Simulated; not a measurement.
# BiTe3O: a trial structure relaxed, part 3 of 3

Aim: relax a trial structure of BiTe3O and see where it ends.

DFT PBE, scalar-relativistic, plane waves, PAW. The steps go on from the part before.

## Step 5: Changed: dispersion d4

The input, input.yaml:

```yaml
crystal:
  lattice:
    - [3.9443927923, 0.0, 0.0]
    - [0.0, 3.9443927923, 0.0]
    - [0.0, 0.0, 10.6541550047]
  atoms:
    - { symbol: Bi, position: [0.0, 0.0, 0.8361147856] }
    - { symbol: Te, position: [0.5, 0.0, 0.1813347376] }
    - { symbol: Te, position: [0.0, 0.5, 0.1813347376] }
    - { symbol: Te, position: [0.0, 0.0, 0.5656272863] }
    - { symbol: O, position: [0.5, 0.5, 0.8437904729] }
basis:
  ecutwfc: 420
kpoints:
  mp_grid: { grid: [10, 10, 4] }
hamiltonian:
  xc: pbe
  dispersion: d4
scf:
  occupations: { method: gaussian, width: 0.1 }
output:
  forces: true
  eigenvalues: true
  stress: true
```

The run is started by

```sh
> dft run input.yaml --threads 1 --pin off --max-ram 2560MiB --backend cpu --events-out ev --progress --plain --runs-dir out
```

The program printed, cut to the lines that bear on the results:

```text
Warning: RAYON_NUM_THREADS=1 ignored (pool sized by the plan → 1); use --threads N
[...]
Pseudopotentials: kind: paw
Pseudopotential: Bi, paw, valence charge 15, recommended cutoff 420 eV (normal), Bi.paw
Pseudopotential: Te, paw, valence charge 16, recommended cutoff 420 eV (normal), Te.paw
Pseudopotential: O, paw, valence charge 6, recommended cutoff 420 eV (normal), O.paw
Functional definition: PBE
[...]
Crystal: 5 atoms, lattice volume = 165.760 Å³
[...]
  atom   2  Te     0.00000000     0.00000000    -0.02460778
  atom   3  Te    -0.00000000     0.00000000    -0.02460778
  atom   4  Te    -0.00000000     0.00000000    -0.02564489
  atom   5  O     -0.00000000     0.00000000     0.02109425
[...]
--- Stress (GPa, compression-positive) ---
       -1.476081       0.000000       0.000000
        0.000000      -1.476081       0.000000
        0.000000       0.000000      -1.819179
  P = ⅓ Tr σ = -1.5904 GPa (-15.904 kbar)
--- Band table (eV; the first three rows and the last of 63) ---
[...]
```

Wall time 38 s (1 thread of Arm Neoverse V2, shared host); peak memory 0.56 GiB.

```
    run     ending                                     energy change  pressure (GPa)  gap (eV)  force (eV/Å)  cycles     time
 step 4  converged                                                 0             0.0      0.00          0.00       -  9.5 min
variant  converged  -363.2 meV/atom (offset of the dispersion model)            -1.6      0.00          0.05      10     38 s
```

Changing the dispersion term moves the energy by -363.2 meV/atom, and the pressure goes from 0.0 to -1.6 GPa and the largest force goes from 0.00 to 0.05 eV/Å. The dispersion term adds attraction between atoms and pulls the pressure down.

## Step 6: Summary of results

This closing draws on all 3 parts. Changes of volume or cell count from the first structure of part 1.

| quantity | value |
| --- | --- |
| symmetry at the end (tolerance 0.05 Å) | space group P4mm (No. 99) |
| conventional cell | a = 3.944 Å, b = 3.944 Å, c = 10.654 Å, α = 90.00°, β = 90.00°, γ = 90.00° |
| volume | 33.15 Å³/atom |
| energy over the elements (uncorrected; H, N, O, F and Cl as molecules) | +0.22 eV/atom |
| gap on the mesh | none (metal) |

What this shows: The space group P4mm (No. 99) is kept, and the volume per atom grows by 16.3 % from the first guess. With a positive formation energy it can't be a ground state. No finished test with a distortion of lower symmetry is shown, so the end may be a saddle point. Spin-orbit coupling is left out for Bi, Te. Spin polarisation is off in the runs that give these values; a magnetic solution could lie lower. Layers here are held mostly by dispersion, which this level lacks, so their spacing and the stiffness across them are unreliable there.
